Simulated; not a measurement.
# BeCdTeSe: a trial structure relaxed, part 4 of 4

Where does this trial cell of BeCdTeSe go when cell and atoms are let free?

DFT PBE, scalar-relativistic, plane waves, PAW. The steps go on from the part before.

## 5. Second relaxation, mesh chosen anew

The input, input.yaml:

```yaml
crystal:
  lattice:
    - [3.5730864849, 0.0, 0.0]
    - [-1.7865432425, 3.0943836658, 0.0]
    - [0.0, 0.0, 8.6490253854]
  atoms:
    - { symbol: Be, position: [0.0, 0.0, 0.0489337118] }
    - { symbol: Cd, position: [0.3333333333, 0.6666666667, 0.3030167418] }
    - { symbol: Te, position: [0.6666666667, 0.3333333333, 0.5713942379] }
    - { symbol: Se, position: [0.6666666667, 0.3333333333, 0.9735552985] }
basis:
  ecutwfc: 420
kpoints:
  mp_grid: { grid: [18, 18, 6] }
hamiltonian:
  xc: pbe
scf:
  occupations: { method: gaussian, width: 0.1 }
output:
  forces: true
  stress: true
  eigenvalues: true
relax:
  adjacent_minimum: "off"
  f_tol: 0.01
  max_steps: 80
  cell: { stress_tol: 0.05 }
```

On the command line:

```
> dft run input.yaml --threads 1 --pin off --max-ram 2560MiB --backend cpu --events-out ev --progress --plain --runs-dir out
```

Standard output:

```text
Warning: RAYON_NUM_THREADS=1 ignored (pool sized by the plan → 1); use --threads N
Engine: dft, x86_64-unknown-linux-gnu
Pseudopotentials: kind: paw
Pseudopotential: Be, paw, valence charge 2, recommended cutoff 420 eV (normal), Be.paw
Pseudopotential: Cd, paw, valence charge 20, recommended cutoff 420 eV (normal), Cd.paw
Pseudopotential: Te, paw, valence charge 16, recommended cutoff 420 eV (normal), Te.paw
Pseudopotential: Se, paw, valence charge 16, recommended cutoff 420 eV (normal), Se.paw
Functional definition: PBE
  parameter kappa = 0.804
  parameter beta = 0.06672455060314922
  exchange = pbe_x(kappa = kappa, mu = beta*pi^2/3)
  correlation = pbe_c(beta = beta)
Crystal: 4 atoms, lattice volume = 95.628 Å³
Basis set: ecut = 420 eV, 1835 PW (Γ), exchange–correlation on 48×48×120 points (8 copies of the dense FFT grid, shifted against one another)
Bands: 33, of which v1, the nominal top of the filled ones, is band 27 counted from 1 (26 counted from 0)
Symmetry: 6 space group operations
Space group: P3m1 (ITA 156), of the structure as read, at distance tolerance 4.6e-5 Å
k-points: 202 of 1944 (time reversal used)
Non-local potential: Be, projectors of the file, l = 0: 2, l = 1: 2, l = 2: 1
Non-local potential: Cd, projectors of the file, l = 0: 3, l = 1: 2, l = 2: 2, l = 3: 1
Non-local potential: Te, projectors of the file, l = 0: 2, l = 1: 2, l = 2: 2, l = 3: 2
Non-local potential: Se, projectors of the file, l = 0: 2, l = 1: 2, l = 2: 3, l = 3: 1
PAW form: soft (Blöchl's): semilocal exchange-correlation on the pseudo side does not see the compensation charge
PAW one-centre angular grid: Be, 110 points (default); XC on 64 Gauss nodes
PAW one-centre angular grid: Cd, 590 points (default); XC on 64 Gauss nodes
PAW one-centre angular grid: Te, 590 points (default); XC on 64 Gauss nodes
PAW one-centre angular grid: Se, 590 points (default); XC on 64 Gauss nodes
Initial density: superposition of atomic densities (neutral atoms: chi_scale 0, normalization atom), corrected by the library's trained network
Initial wavefunctions: pseudopotential atomic-orbital guess
Functional: x = pbe(κ = 0.804, μ = 0.2195149727645171), c = pbe(β = 0.06672455060314922)
SCF iter   1: F=—  HF=-20796.594731 eV  |F-HF|=—  |Δ(HF+E_count)|=         —  Δρ=2.93e-3  dr2=5.25e-2  ethr=1.77e-3  ⟨swp⟩=7.5  Hψ=29072  notcnv=0  defer=5
preconditioner: auto → LDOS  [metal: Δε(μ)=0.007 eV  Ē_g=10.407 eV  σ=0.100 eV  W_gap=0.04  n_scr=24 (ndim 8)  ℏωp=19.4 eV  f_vac=0.056  D(μ)=2.71/eV (n_scr^D=24)  β→1.0]
SCF iter   2: F=—  HF=-20796.589160 eV  |F-HF|=—  |Δ(HF+E_count)|=   5.57e-3  Δρ=1.29e-3  dr2=5.89e-3  ethr=9.72e-5  ⟨swp⟩=1.1  Hψ=8307  notcnv=0  defer=11
SCF iter   3: F=—  HF=-20796.588876 eV  |F-HF|=—  |Δ(HF+E_count)|=   2.84e-4  Δρ=1.14e-3  dr2=2.21e-3  ethr=1.09e-5  ⟨swp⟩=2.0  Hψ=10031  notcnv=0  defer=11
SCF iter   4: F=—  HF=-20796.588322 eV  |F-HF|=—  |Δ(HF+E_count)|=   5.54e-4  Δρ=1.85e-4  dr2=3.97e-5  ethr=4.10e-6  ⟨swp⟩=2.0  Hψ=10028  notcnv=0  defer=11
SCF iter   5: F=—  HF=-20796.588320 eV  |F-HF|=—  |Δ(HF+E_count)|=   2.38e-6  Δρ=5.75e-5  dr2=4.46e-6  ethr=7.34e-8  ⟨swp⟩=2.0  Hψ=11033  notcnv=0  defer=11
SCF iter   6: F=—  HF=-20796.588320 eV  |F-HF|=—  |Δ(HF+E_count)|=   7.32e-8  Δρ=2.31e-5  dr2=9.40e-7  ethr=8.26e-9  ⟨swp⟩=2.0  Hψ=11580  notcnv=0  defer=11
SCF iter   7: F=—  HF=-20796.588320 eV  |F-HF|=—  |Δ(HF+E_count)|=   7.47e-8  Δρ=7.35e-6  dr2=1.11e-7  ethr=1.74e-9  ⟨swp⟩=2.4  Hψ=10396  notcnv=0  defer=11
SCF iter   8: F=-20796.588320 eV  HF=-20796.588320 eV  |F-HF|=1.00e-8  |Δ(HF+E_count)|=   3.00e-9  Δρ=2.59e-6  dr2=1.29e-8  ethr=1.85e-10  ⟨swp⟩=9.3  Hψ=28259  notcnv=0
SCF 1 converged in 8 iterations: F = -20796.588320 eV  dr2 = 1.29e-8
relax step   1: F+E_penalty+E_count = -20796.58831960 eV  Δ(F+E_penalty+E_count) = +0.000e0 eV  max|allowed force component| = 2.464e-2 eV/Å  Δτ_max = 0.0000 Å  P = +0.040 GPa  Ω = 95.628 Å³  (8 SCF iters, dr2 threshold 1.00e-7 eV, accepted)
Crystal: 4 atoms, lattice volume = 95.677 Å³
Initial density: handed on by an earlier stage of this run
Initial wavefunctions: those handed on with the density
iter 1 solved again at ethr=1.98e-6 eV; its pass at ethr=3.10e-3 eV (dr2=1.07e-3 eV) is discarded
SCF iter   1: F=—  HF=-20796.588661 eV  |F-HF|=—  |Δ(HF+E_count)|=         —  Δρ=4.53e-4  dr2=1.09e-3  ethr=1.98e-6  ⟨swp⟩=2.1  Hψ=29924  notcnv=0
preconditioner: auto → LDOS  [metal: Δε(μ)=0.010 eV  Ē_g=10.400 eV  σ=0.100 eV  W_gap=0.06  n_scr=24 (ndim 8)  ℏωp=19.4 eV  f_vac=0.057  D(μ)=2.70/eV (n_scr^D=24)  β→1.0]
SCF iter   2: F=—  HF=-20796.588586 eV  |F-HF|=—  |Δ(HF+E_count)|=   7.51e-5  Δρ=3.50e-4  dr2=1.46e-4  ethr=1.98e-6  ⟨swp⟩=2.0  Hψ=8707  notcnv=0
SCF iter   3: F=—  HF=-20796.588543 eV  |F-HF|=—  |Δ(HF+E_count)|=   4.21e-5  Δρ=9.45e-5  dr2=3.72e-5  ethr=2.70e-7  ⟨swp⟩=2.0  Hψ=11900  notcnv=0
SCF iter   4: F=—  HF=-20796.588516 eV  |F-HF|=—  |Δ(HF+E_count)|=   2.77e-5  Δρ=4.48e-5  dr2=6.41e-6  ethr=6.89e-8  ⟨swp⟩=2.1  Hψ=7609  notcnv=0
SCF iter   5: F=—  HF=-20796.588515 eV  |F-HF|=—  |Δ(HF+E_count)|=   8.23e-7  Δρ=8.28e-6  dr2=2.67e-7  ethr=1.19e-8  ⟨swp⟩=2.0  Hψ=7708  notcnv=0
SCF iter   6: F=-20796.588515 eV  HF=-20796.588515 eV  |F-HF|=2.55e-9  |Δ(HF+E_count)|=   1.48e-8  Δρ=2.65e-6  dr2=9.51e-9  ethr=7.03e-11  ⟨swp⟩=6.2  Hψ=27614  notcnv=0
SCF 2 converged in 6 iterations: F = -20796.588515 eV  dr2 = 9.51e-9
relax step   2: F+E_penalty+E_count = -20796.58851499 eV  Δ(F+E_penalty+E_count) = -1.954e-4 eV  max|allowed force component| = 1.205e-2 eV/Å  Δτ_max = 0.0048 Å  P = -0.010 GPa  Ω = 95.677 Å³  energy of the carried Pulay correction = -8.592e-6 eV  (6 SCF iters, dr2 threshold 3.79e-8 eV, accepted)
Crystal: 4 atoms, lattice volume = 95.546 Å³
iter 1 solved again at ethr=2.33e-5 eV; its pass at ethr=3.10e-3 eV (dr2=1.26e-2 eV) is discarded
SCF iter   1: F=—  HF=-20796.590059 eV  |F-HF|=—  |Δ(HF+E_count)|=         —  Δρ=1.28e-3  dr2=1.29e-2  ethr=2.33e-5  ⟨swp⟩=1.2  Hψ=26531  notcnv=0
preconditioner: auto → LDOS  [metal: Δε(μ)=0.005 eV  Ē_g=10.400 eV  σ=0.100 eV  W_gap=0.03  n_scr=24 (ndim 8)  ℏωp=19.4 eV  f_vac=0.056  D(μ)=2.59/eV (n_scr^D=24)  β→1.0]
SCF iter   2: F=—  HF=-20796.589053 eV  |F-HF|=—  |Δ(HF+E_count)|=   1.01e-3  Δρ=8.55e-4  dr2=9.22e-4  ethr=2.33e-5  ⟨swp⟩=2.0  Hψ=8401  notcnv=0
SCF iter   3: F=—  HF=-20796.588835 eV  |F-HF|=—  |Δ(HF+E_count)|=   2.18e-4  Δρ=3.41e-4  dr2=3.99e-4  ethr=1.71e-6  ⟨swp⟩=2.0  Hψ=11917  notcnv=0
SCF iter   4: F=—  HF=-20796.588797 eV  |F-HF|=—  |Δ(HF+E_count)|=   3.76e-5  Δρ=1.45e-4  dr2=8.56e-5  ethr=7.40e-7  ⟨swp⟩=2.0  Hψ=7566  notcnv=0
SCF iter   5: F=—  HF=-20796.588777 eV  |F-HF|=—  |Δ(HF+E_count)|=   2.02e-5  Δρ=3.18e-5  dr2=4.23e-6  ethr=1.59e-7  ⟨swp⟩=1.8  Hψ=7390  notcnv=0
SCF iter   6: F=—  HF=-20796.588758 eV  |F-HF|=—  |Δ(HF+E_count)|=   1.96e-5  Δρ=8.14e-6  dr2=1.02e-7  ethr=7.84e-9  ⟨swp⟩=1.8  Hψ=7784  notcnv=0
SCF iter   7: F=—  HF=-20796.588758 eV  |F-HF|=—  |Δ(HF+E_count)|=   2.34e-8  Δρ=3.10e-6  dr2=1.11e-8  ethr=1.84e-11  ⟨swp⟩=6.7  Hψ=30429  notcnv=0
SCF iter   8: F=-20796.588758 eV  HF=-20796.588758 eV  |F-HF|=7.79e-10  |Δ(HF+E_count)|=   2.98e-9  Δρ=8.47e-7  dr2=1.25e-9  ethr=1.84e-11  ⟨swp⟩=4.5  Hψ=21024  notcnv=0
SCF 3 converged in 8 iterations: F = -20796.588758 eV  dr2 = 1.25e-9
relax step   3: F+E_penalty+E_count = -20796.58875768 eV  Δ(F+E_penalty+E_count) = -2.427e-4 eV  max|allowed force component| = 1.740e-2 eV/Å  Δτ_max = 0.0098 Å  P = -0.041 GPa  Ω = 95.546 Å³  energy of the carried Pulay correction = +1.438e-5 eV  (8 SCF iters, dr2 threshold 9.92e-9 eV, accepted)
Crystal: 4 atoms, lattice volume = 95.516 Å³
iter 1 solved again at ethr=8.73e-8 eV; its pass at ethr=3.10e-3 eV (dr2=4.71e-5 eV) is discarded
SCF iter   1: F=—  HF=-20796.588829 eV  |F-HF|=—  |Δ(HF+E_count)|=         —  Δρ=1.83e-4  dr2=5.00e-5  ethr=8.73e-8  ⟨swp⟩=2.9  Hψ=30200  notcnv=0
preconditioner: auto → LDOS  [metal: Δε(μ)=0.004 eV  Ē_g=10.399 eV  σ=0.100 eV  W_gap=0.02  n_scr=24 (ndim 8)  ℏωp=19.4 eV  f_vac=0.055  D(μ)=2.59/eV (n_scr^D=24)  β→1.0]
SCF iter   2: F=—  HF=-20796.588831 eV  |F-HF|=—  |Δ(HF+E_count)|=   2.10e-6  Δρ=9.20e-5  dr2=7.86e-6  ethr=8.73e-8  ⟨swp⟩=3.0  Hψ=12129  notcnv=0
SCF iter   3: F=—  HF=-20796.588831 eV  |F-HF|=—  |Δ(HF+E_count)|=   4.29e-7  Δρ=3.37e-5  dr2=2.09e-6  ethr=1.46e-8  ⟨swp⟩=2.0  Hψ=11915  notcnv=0
SCF iter   4: F=—  HF=-20796.588830 eV  |F-HF|=—  |Δ(HF+E_count)|=   3.76e-7  Δρ=1.10e-5  dr2=2.83e-7  ethr=3.88e-9  ⟨swp⟩=2.0  Hψ=8473  notcnv=0
SCF iter   5: F=—  HF=-20796.588830 eV  |F-HF|=—  |Δ(HF+E_count)|=   3.44e-8  Δρ=5.23e-6  dr2=3.59e-8  ethr=5.25e-10  ⟨swp⟩=2.0  Hψ=8585  notcnv=0
SCF iter   6: F=-20796.588830 eV  HF=-20796.588830 eV  |F-HF|=2.55e-11  |Δ(HF+E_count)|=   8.63e-9  Δρ=1.02e-6  dr2=1.23e-9  ethr=3.50e-11  ⟨swp⟩=5.4  Hψ=26035  notcnv=0
SCF 4 converged in 6 iterations: F = -20796.588830 eV  dr2 = 1.23e-9
relax step   4: F+E_penalty+E_count = -20796.58883016 eV  Δ(F+E_penalty+E_count) = -7.248e-5 eV  max|allowed force component| = 6.393e-3 eV/Å  Δτ_max = 0.0062 Å  P = -0.054 GPa  Ω = 95.516 Å³  energy of the carried Pulay correction = +1.964e-5 eV  (6 SCF iters, dr2 threshold 1.89e-8 eV, accepted)
Crystal: 4 atoms, lattice volume = 95.396 Å³
iter 1 solved again at ethr=1.64e-7 eV; its pass at ethr=3.10e-3 eV (dr2=8.87e-5 eV) is discarded
SCF iter   1: F=—  HF=-20796.588891 eV  |F-HF|=—  |Δ(HF+E_count)|=         —  Δρ=1.55e-4  dr2=8.88e-5  ethr=1.64e-7  ⟨swp⟩=2.5  Hψ=29371  notcnv=0
preconditioner: auto → LDOS  [metal: Δε(μ)=0.004 eV  Ē_g=10.402 eV  σ=0.100 eV  W_gap=0.02  n_scr=24 (ndim 8)  ℏωp=19.4 eV  f_vac=0.054  D(μ)=2.58/eV (n_scr^D=24)  β→1.0]
SCF iter   2: F=—  HF=-20796.588896 eV  |F-HF|=—  |Δ(HF+E_count)|=   4.91e-6  Δρ=1.19e-4  dr2=1.87e-5  ethr=1.64e-7  ⟨swp⟩=2.4  Hψ=11536  notcnv=0
SCF iter   3: F=—  HF=-20796.588880 eV  |F-HF|=—  |Δ(HF+E_count)|=   1.62e-5  Δρ=2.88e-5  dr2=3.12e-6  ethr=3.47e-8  ⟨swp⟩=2.0  Hψ=10305  notcnv=0
SCF iter   4: F=—  HF=-20796.588877 eV  |F-HF|=—  |Δ(HF+E_count)|=   2.84e-6  Δρ=9.99e-6  dr2=3.31e-7  ethr=5.77e-9  ⟨swp⟩=2.1  Hψ=9611  notcnv=0
SCF iter   5: F=—  HF=-20796.588877 eV  |F-HF|=—  |Δ(HF+E_count)|=   4.66e-8  Δρ=3.34e-6  dr2=1.78e-8  ethr=6.13e-10  ⟨swp⟩=2.7  Hψ=10748  notcnv=0
SCF iter   6: F=-20796.588877 eV  HF=-20796.588877 eV  |F-HF|=1.93e-10  |Δ(HF+E_count)|=   1.04e-9  Δρ=1.19e-6  dr2=1.49e-9  ethr=1.84e-11  ⟨swp⟩=4.6  Hψ=23447  notcnv=0
SCF 5 converged in 6 iterations: F = -20796.588877 eV  dr2 = 1.49e-9
relax step   5: F+E_penalty+E_count = -20796.58887703 eV  Δ(F+E_penalty+E_count) = -4.687e-5 eV  max|allowed force component| = 9.241e-4 eV/Å  Δτ_max = 0.0016 Å  P = -0.002 GPa  Ω = 95.396 Å³  energy of the carried Pulay correction = +4.058e-5 eV  (6 SCF iters, dr2 threshold 9.94e-9 eV, accepted)
Initial wavefunctions: pseudopotential atomic-orbital guess (no wavefunctions were taken with the density)
iter 1 solved again at ethr=1.98e-6 eV; its pass at ethr=3.10e-3 eV (dr2=1.07e-3 eV) is discarded
SCF iter   1: F=—  HF=-20796.588525 eV  |F-HF|=—  |Δ(HF+E_count)|=         —  Δρ=1.30e-4  dr2=3.61e-7  ethr=1.98e-6  ⟨swp⟩=2.5  Hψ=39467  notcnv=0
eigensolver tolerance schedule: the retry pair's looser diagonalisation over-reported the residual by 2967.82 of it (diagonalisation noise at an unbounded share of the residual, at the tolerance the schedule requests for it); recorded, not acted on — ethr = c·dr2/N_el stays at c = 1.0e-1
preconditioner: auto → LDOS  [metal: Δε(μ)=0.004 eV  Ē_g=10.401 eV  σ=0.100 eV  W_gap=0.02  n_scr=24 (ndim 8)  ℏωp=19.4 eV  f_vac=0.054  D(μ)=2.58/eV (n_scr^D=24)  β→1.0]
SCF iter   2: F=—  HF=-20796.588832 eV  |F-HF|=—  |Δ(HF+E_count)|=   3.06e-4  Δρ=5.62e-6  dr2=3.23e-8  ethr=6.68e-10  ⟨swp⟩=3.0  Hψ=14655  notcnv=0
SCF iter   3: F=—  HF=-20796.588832 eV  |F-HF|=—  |Δ(HF+E_count)|=   6.26e-9  Δρ=4.34e-6  dr2=1.26e-8  ethr=5.97e-11  ⟨swp⟩=2.0  Hψ=12128  notcnv=0
SCF iter   4: F=—  HF=-20796.588832 eV  |F-HF|=—  |Δ(HF+E_count)|=   1.22e-9  Δρ=5.99e-7  dr2=3.71e-10  ethr=2.34e-11  ⟨swp⟩=2.0  Hψ=11760  notcnv=0
SCF iter   5: F=—  HF=-20796.588832 eV  |F-HF|=—  |Δ(HF+E_count)|=  9.46e-11  Δρ=3.37e-7  dr2=1.33e-10  ethr=1.00e-12  ⟨swp⟩=6.4  Hψ=30578  notcnv=0
SCF iter   6: F=-20796.588832 eV  HF=-20796.588832 eV  |F-HF|=7.28e-12  |Δ(HF+E_count)|=  7.28e-12  Δρ=9.08e-8  dr2=1.62e-11  ethr=1.00e-12  ⟨swp⟩=3.6  Hψ=23369  notcnv=0
SCF 6 converged in 6 iterations: F = -20796.588832 eV  dr2 = 1.62e-11
relax step   6: F+E_penalty+E_count = -20796.58883176 eV  Δ(F+E_penalty+E_count) = +4.527e-5 eV  max|allowed force component| = 9.152e-4 eV/Å  Δτ_max = 0.0000 Å  P = -0.002 GPa  Ω = 95.396 Å³  stress off target by 2.03e-3 GPa  SCF on the basis re-selected at this cell (its energy is not comparable with the rows above)  (6 SCF iters)
basis re-selected at this cell: Δ(F+E_penalty+E_count) = +4.527e-5 eV, ΔP = -0.000 GPa vs the last step (what re-selecting the basis moved, of the pressure what is left beyond the Pulay correction that the steps carried, after the strain that the cell walked since its last selection, with what the two solves' SCF thresholds leave and, on support functions, any second-order correction that the steps lacked; it is no measure of the basis error at this ecutwfc). This SCF's stress stands 2.03e-3 GPa from its target on what of the cell is left free (relax.cell.stress_tol is 5.00e-2 GPa) and its largest allowed force component is 9.15e-4 eV/Å (relax.f_tol is 1.00e-2 eV/Å): within both
SCF converged after 6 iterations
Free energy (F): -20796.588832 eV
Harris-Foulkes:  -20796.588832 eV  (|F-HF|=7.28e-12)
Internal energy: -20796.575941 eV  (E = F + TS)
E sigma→0 (E₀):  -20796.582387 eV
Entropy (-TS):   -0.012890 eV (-3.223 meV/atom)
Fermi energy:    8.755348 eV
--- Per-component energies (eV) ---
  E_band       = -1126.341087
  E_kinetic    = 822.399385
  E_local      = -7719.246558  (includes V_loc(G=0)·N_el)
  E_nonlocal   = -869.251336
  E_hartree    = 3892.004865
  E_xc         = -423.670184
  E_vxc        = -442.930857  (∫ρ·V_xc dr)
  E_paw        = -10715.539495  (= ΣΔE_a)
  E_vpaw       = -701.320713  (= ΣTr[D̂ρ^β])
  E_aug_tail   = -0.000717  (compensation charges beyond the density's cutoff)
  E_ewald      = -5783.271900
  E_smearing   = -0.012890  (= −TS)
  E_closure    = -0.000000  (closes the sum)
  Σ components = -20796.588832   (vs F -20796.588832, Δ=0.00e0)
--- Forces (eV/Å), atoms counted from 1 ---
  atom   1  Be    -0.00000000    -0.00000000     0.00046813
  atom   2  Cd     0.00000000     0.00000000     0.00032101
  atom   3  Te    -0.00000000    -0.00000000     0.00012238
  atom   4  Se     0.00000000     0.00000000    -0.00091649
  max |Σ_I F_I| component: 4.97e-6 eV/Å
--- Stress (GPa, compression-positive) ---
       -0.002030       0.000000       0.000000
        0.000000      -0.002030       0.000000
        0.000000       0.000000      -0.000574
  P = ⅓ Tr σ = -0.0015 GPa (-0.015 kbar)
--- Band table (eV; the first three rows and the last of 202) ---
  k-point 0: bands = ["-93.6781", "-54.7386", "-54.7334", "-54.7334", "-38.8643", "-38.8544", "-38.8544", "-38.8311", "-38.8311", "-28.2206", "-28.2206", "-28.1760", "-28.1760", "-28.1681", "-5.3526", "-3.3831", "0.2550", "0.3517", "0.3517", "0.5100", "0.5100", "2.4651", "5.7765", "7.4209", "7.4209", "7.4340", "10.6214", "10.6214", "12.9835", "13.5788", "13.5788", "14.1820", "16.1915"]
  k-point 1: bands = ["-93.6781", "-54.7386", "-54.7334", "-54.7334", "-38.8643", "-38.8544", "-38.8544", "-38.8311", "-38.8311", "-28.2206", "-28.2206", "-28.1760", "-28.1760", "-28.1681", "-5.3507", "-3.3902", "0.2553", "0.3517", "0.3517", "0.5100", "0.5100", "2.5713", "5.3069", "7.4208", "7.4208", "7.9881", "10.6222", "10.6222", "12.9296", "13.5759", "13.5759", "13.8017", "16.1442"]
  k-point 2: bands = ["-93.6781", "-54.7386", "-54.7334", "-54.7334", "-38.8643", "-38.8544", "-38.8544", "-38.8311", "-38.8311", "-28.2206", "-28.2206", "-28.1760", "-28.1760", "-28.1681", "-5.3469", "-3.4045", "0.2560", "0.3517", "0.3517", "0.5100", "0.5100", "2.8493", "4.5942", "7.4207", "7.4207", "8.9111", "10.6239", "10.6239", "12.5444", "13.3061", "13.5698", "13.5698", "16.0735"]
  k-point 201: bands = ["-93.6779", "-54.7382", "-54.7363", "-54.7363", "-38.8633", "-38.8548", "-38.8547", "-38.8300", "-38.8299", "-28.2112", "-28.2110", "-28.1804", "-28.1803", "-28.1581", "-4.0727", "-1.4560", "0.2602", "0.4306", "0.4452", "0.4553", "0.5692", "3.4875", "3.6199", "5.0898", "5.5615", "6.3312", "7.4646", "9.2771", "9.3283", "12.3531", "12.7398", "13.1750", "16.9351"]
--- Relaxed structure (5 steps of the walk, 5 accepted, 1 SCFs on fresh bases) ---
  F+E_penalty+E_count = -20796.58883176 eV   max|allowed force component| = 9.152e-4 eV/Å   (the final SCF, on the basis selected at the relaxed cell)
  cell:  # Å, volume = 95.3964 Å³
    - [3.562627177309029, 2.878302753013418e-11, 1.779155625626178e-19]
    - [-1.7813135886794413, 3.085325639748075, -1.1861037504210066e-19]
    - [4.3066302021449074e-19, -8.288113688100394e-20, 8.678822382611706]
  atoms:
    - { symbol: Be, position: [-2.3021879812714375e-17, -1.853065870968929e-17, 0.049454632883887004] }
    - { symbol: Cd, position: [0.3333333333333334, 0.6666666666666669, 0.301341503980127] }
    - { symbol: Te, position: [0.6666666666666666, 0.33333333333333337, 0.5732768488699669] }
    - { symbol: Se, position: [0.6666666666666666, 0.33333333333333337, 0.972827004266019] }
```

Run time: 12 min. Hardware: 1 thread of Intel Xeon at 2.50GHz (Skylake/Cascade Lake), shared host; peak memory 0.77 GiB.

Step by step:

```csv
step,E - E(step 1) (eV/cell),largest force component (eV/Å),pressure (GPa),volume (Å³)
1,0.0000,0.0246,0.04,95.63
2,-0.0002,0.0121,-0.01,95.68
3,-0.0004,0.0174,-0.04,95.55
4,-0.0005,0.0064,-0.05,95.52
5,-0.0006,0.0009,0.00,95.40
6,-0.0005,0.0009,0.00,95.40
```

Step 1 is the start. Step 6 repeats the geometry before it on a plane-wave basis chosen anew for that cell, so its energy need not be comparable with the rows above.

|  | before | after | change |
| --- | --- | --- | --- |
| a (Å) | 3.573 | 3.563 | -0.3 % |
| b (Å) | 3.573 | 3.563 | -0.3 % |
| c (Å) | 8.649 | 8.679 | +0.3 % |
| volume (Å³/atom) | 23.91 | 23.85 | -0.2 % |
| shortest distance (Å) | 2.163 | 2.162 | -0.1 % |
| space group (0.01 Å) | P3m1 | P3m1 | same |

Forces and stress were held to the start's 6 operations: a distortion of lower symmetry was not tested.

## 6. Results

What follows sums up all 4 parts. Changes of volume or cell count from the first structure of part 1.

| quantity | value |
| --- | --- |
| symmetry at the end (tolerance 0.05 Å) | space group P3m1 (No. 156) |
| conventional cell | a = 3.563 Å, b = 3.563 Å, c = 8.679 Å, α = 90.00°, β = 90.00°, γ = 120.00° |
| volume | 23.85 Å³/atom |
| energy over the elements | -0.08 eV/atom |
| gap on the mesh | none (metal) |

The space group P3m1 (No. 156) is kept, and the volume per atom shrinks by 4.1 % from the first guess. A negative formation energy is needed for stability but isn't enough; other structures and compounds were not set against it here. No finished test with a distortion of lower symmetry is shown, so the end may be a saddle point. Spin-orbit coupling is left out for Te. Layers here are held mostly by dispersion, which this level lacks, so their spacing and the stiffness across them are unreliable there. Where forces pass 15 eV/Å atoms stand far too close, the PAW spheres overlap strongly and those numbers are rough.
